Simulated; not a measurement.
# RaCl2 (CdCl2 type): response to moved atoms and strain, part 2 of 2

How does RaCl2 (CdCl2 type) push back when it is distorted? Each run changes the relaxed cell in one way. This structure was made by substitution into a known type, so it needn't be the compound's stable form.

DFT PBE, scalar-relativistic, plane waves, PAW. Earlier steps stand in the parts before.

## 6. All atoms moved at random (σ = 0.15 Å), cell strained at random (1 %)

Input file input.yaml:

```yaml
crystal:
  lattice:
    - [2.5513579583, 1.5471756812, 8.170260477]
    - [-2.4639560452, 1.5003441475, 8.151963732]
    - [0.0031436586, -2.7780058649, 8.1139472473]
  atoms:
    - { symbol: Ra, position: [-0.0221804721, 0.0355593296, -0.0056445016] }
    - { symbol: Cl, position: [0.2954511837, 0.2799502763, 0.2472211512] }
    - { symbol: Cl, position: [0.7267292884, 0.684490394, 0.7584233504] }
basis:
  ecutwfc: 600
  ecutrho_ratio: 5
kpoints:
  mp_grid: { grid: [6, 6, 6] }
hamiltonian:
  xc: pbe
scf:
  occupations: { method: gaussian, width: 0.05 }
output:
  forces: true
  stress: true
  eigenvalues: true
```

The run is started by

```sh
$ dft run input.yaml --threads 2 --pin off --max-ram 3072MiB --backend cpu --events-out ev --progress --plain --runs-dir out
```

Standard output (excerpt; [...] marks lines left out):

```text
Warning: RAYON_NUM_THREADS=2 ignored (pool sized by the plan → 2); use --threads N
[...]
Pseudopotentials: kind: paw
Pseudopotential: Ra, paw, valence charge 20, recommended cutoff 540 eV (normal), Ra.paw
Pseudopotential: Cl, paw, valence charge 7, recommended cutoff 420 eV (normal), Cl.paw
Functional definition: PBE
[...]
Crystal: 3 atoms, lattice volume = 175.695 Å³
Basis set: ecut = 600 eV, 5835 PW (Γ), FFT grids on a1−a2, a2−a3, a3, exchange–correlation on 90×90×160 points (8 copies of the dense FFT grid, shifted against one another)
Bands: 21, of which v1, the nominal top of the filled ones, is band 17 counted from 1 (16 counted from 0)
Symmetry: 1 space group operations
Space group: P1 (ITA 1), of the structure as read, at distance tolerance 5.6e-5 Å
k-points: 112 of 216 (time reversal used)
[...]
SCF iter   1: F=—  HF=-17527.439822 eV  |F-HF|=—  |Δ(HF+E_count)|=         —  Δρ=4.31e-2  dr2=8.60e0  ethr=3.10e-3  ⟨swp⟩=13.8  Hψ=19306  notcnv=0
[...]
SCF iter   9: F=-17524.270458 eV  HF=-17524.270458 eV  |F-HF|=2.32e-8  |Δ(HF+E_count)|=   3.71e-7  Δρ=2.88e-6  dr2=2.00e-8  ethr=2.94e-10  ⟨swp⟩=11.4  Hψ=18368  notcnv=0
[...]
SCF converged after 9 iterations
Free energy (F): -17524.270458 eV
[...]
E sigma→0 (E₀):  -17524.270458 eV
Fermi energy:    1.612179 eV
[...]
--- Forces (eV/Å), atoms counted from 1 ---
  atom   1  Ra     0.86691907    -0.31722202    -0.52437855
  atom   2  Cl    -0.11960355    -0.15595376     0.21831249
  atom   3  Cl    -0.74740032     0.47320524     0.30631514
[...]
--- Stress (GPa, compression-positive) ---
        0.610871      -0.729809      -0.739778
       -0.729809      -0.342352       0.772671
       -0.739778       0.772671       0.012246
  P = ⅓ Tr σ = 0.0936 GPa (0.936 kbar)
--- Band table (eV; the first three rows and the last of 112) ---
  k-point 0: bands = ["-61.7325", "-61.7263", "-61.7170", "-61.6988", "-61.6959", "-27.7063", "-13.3263", "-12.8774", "-9.4342", "-9.3919", "-9.2783", "-1.8517", "-1.8214", "-1.7623", "-1.0447", "-0.9948", "-0.8918", "4.0809", "5.8094", "6.0108", "6.5650"]
[...]
```

It took 30 s on 2 threads of AMD EPYC 7R43 (Zen 3), shared host; peak memory 1.1 GiB.

In short: volume 58.565 Å³/atom, pressure 0.09 GPa, mesh gap 4.94 eV.

Forces on the atoms, as numbers:

```tsv
atom	x (eV/Å)	y (eV/Å)	z (eV/Å)
Ra1	0.867	-0.317	-0.524
Cl2	-0.120	-0.156	0.218
Cl3	-0.747	0.473	0.306
```

## 7. All atoms moved at random (σ = 0.03 Å), cell strained at random (1 %)

Input file input.yaml:

```yaml
crystal:
  lattice:
    - [2.4611358539, 1.4447824302, 8.2555862798]
    - [-2.494929862, 1.4444384834, 8.2658897159]
    - [-0.0171948707, -2.9184086782, 8.2658458473]
  atoms:
    - { symbol: Ra, position: [-0.0013826169, -0.0010564774, 0.0022189603] }
    - { symbol: Cl, position: [0.2673790543, 0.274761846, 0.286979383] }
    - { symbol: Cl, position: [0.7340035626, 0.7262946314, 0.7108016566] }
basis:
  ecutwfc: 600
  ecutrho_ratio: 5
kpoints:
  mp_grid: { grid: [6, 6, 6] }
hamiltonian:
  xc: pbe
scf:
  occupations: { method: gaussian, width: 0.05 }
output:
  forces: true
  stress: true
  eigenvalues: true
```

The run is started by

```sh
$ dft run input.yaml --threads 2 --pin off --max-ram 3072MiB --backend cpu --events-out ev --progress --plain --runs-dir out
```

Standard output (excerpt; [...] marks lines left out):

```text
Warning: RAYON_NUM_THREADS=2 ignored (pool sized by the plan → 2); use --threads N
[...]
[... 4 set-up lines as earlier in the session ...]
[...]
Crystal: 3 atoms, lattice volume = 178.661 Å³
Basis set: ecut = 600 eV, 5945 PW (Γ), FFT grids on a1−a2, a2−a3, a1, exchange–correlation on 90×90×160 points (8 copies of the dense FFT grid, shifted against one another)
Bands: 21, of which v1, the nominal top of the filled ones, is band 17 counted from 1 (16 counted from 0)
[... 2 set-up lines as earlier in the session ...]
k-points: 112 of 216 (time reversal used)
[...]
SCF iter   1: F=—  HF=-17527.511061 eV  |F-HF|=—  |Δ(HF+E_count)|=         —  Δρ=4.23e-2  dr2=8.36e0  ethr=3.10e-3  ⟨swp⟩=13.9  Hψ=19250  notcnv=0
[...]
SCF iter   9: F=-17524.412627 eV  HF=-17524.412627 eV  |F-HF|=5.20e-9  |Δ(HF+E_count)|=   2.03e-7  Δρ=2.00e-6  dr2=8.09e-9  ethr=2.94e-10  ⟨swp⟩=11.1  Hψ=16941  notcnv=0
[...]
SCF converged after 9 iterations
Free energy (F): -17524.412627 eV
[...]
E sigma→0 (E₀):  -17524.412627 eV
Fermi energy:    1.493553 eV
[...]
--- Forces (eV/Å), atoms counted from 1 ---
  atom   1  Ra     0.00121063     0.03884989     0.00595394
  atom   2  Cl     0.02600765     0.05736154     0.10874205
  atom   3  Cl    -0.02721823    -0.09621322    -0.11471619
[...]
--- Stress (GPa, compression-positive) ---
       -0.481087      -0.038164      -0.065685
       -0.038164      -0.532540      -0.193156
       -0.065685      -0.193156      -0.329487
  P = ⅓ Tr σ = -0.4477 GPa (-4.477 kbar)
--- Band table (eV; the first three rows and the last of 112) ---
  k-point 0: bands = ["-61.9110", "-61.9033", "-61.8990", "-61.8776", "-61.8774", "-27.8659", "-13.1549", "-13.1444", "-9.5520", "-9.5438", "-9.4486", "-1.9183", "-1.8815", "-1.8061", "-1.1375", "-1.1135", "-1.0605", "3.9972", "5.6622", "5.8260", "6.6012"]
[...]
```

Run time: 31 s. Hardware: 2 threads of AMD EPYC 7R43 (Zen 3), shared host; peak memory 1.1 GiB.

Result: volume 59.554 Å³/atom, pressure -0.45 GPa, gap on the mesh 5.01 eV.

Forces on the atoms, as numbers:

```tsv
atom	x (eV/Å)	y (eV/Å)	z (eV/Å)
Ra1	0.001	0.039	0.006
Cl2	0.026	0.057	0.109
Cl3	-0.027	-0.096	-0.115
```

## 8. The distortions side by side

This closing draws on all 2 parts.

| change | change of free energy (meV/atom) | largest force (eV/Å) | largest change of stress (GPa) |
| --- | --- | --- | --- |
| atom 2 (Cl) moved 0.05 Å along z | 0.88 | 0.100 | 0.17 |
| atom 3 (Cl) moved 0.02 Å along y | 0.13 | 0.040 | 0.06 |
| strain e4 = +0.03, atoms carried along | 1.43 | 0.104 | 0.26 |
| strain e5 = -0.02, atoms carried along | 0.62 | 0.067 | 0.17 |
| all atoms moved at random (σ = 0.15 Å), cell strained at random (1 %) | 51.54 | 1.062 | 0.77 |
| all atoms moved at random (σ = 0.03 Å), cell strained at random (1 %) | 4.15 | 0.152 | 0.54 |

Moving atom 2 by 0.05 Å meets a restoring force of 0.095 eV/Å along the move, a force constant of about 1.9 eV/Å². Moving atom 3 by 0.02 Å meets a restoring force of 0.040 eV/Å along the move, a force constant of about 2.0 eV/Å². The strain e4 = +0.03 changes that stress component by -0.26 GPa (compression positive), a ratio of 9 GPa; that is a secant over a finite strain with the atoms carried along, not the elastic constant. The strain e5 = -0.02 changes that stress component by +0.17 GPa (compression positive), a ratio of 9 GPa; that is a secant over a finite strain with the atoms carried along, not the elastic constant. No change lowers the energy by more than 0.5 meV/atom; other distortions weren't tried. Spin–orbit coupling is left out, though the cell holds Ra; in elements this heavy it can shift levels and gaps by tenths of an eV. No dispersion term is included, so distances between weakly bound layers or units are the least certain numbers.

The gaps are Kohn-Sham values of a semilocal functional, not quasiparticle or optical gaps. Such gaps usually fall short of the measured ones.
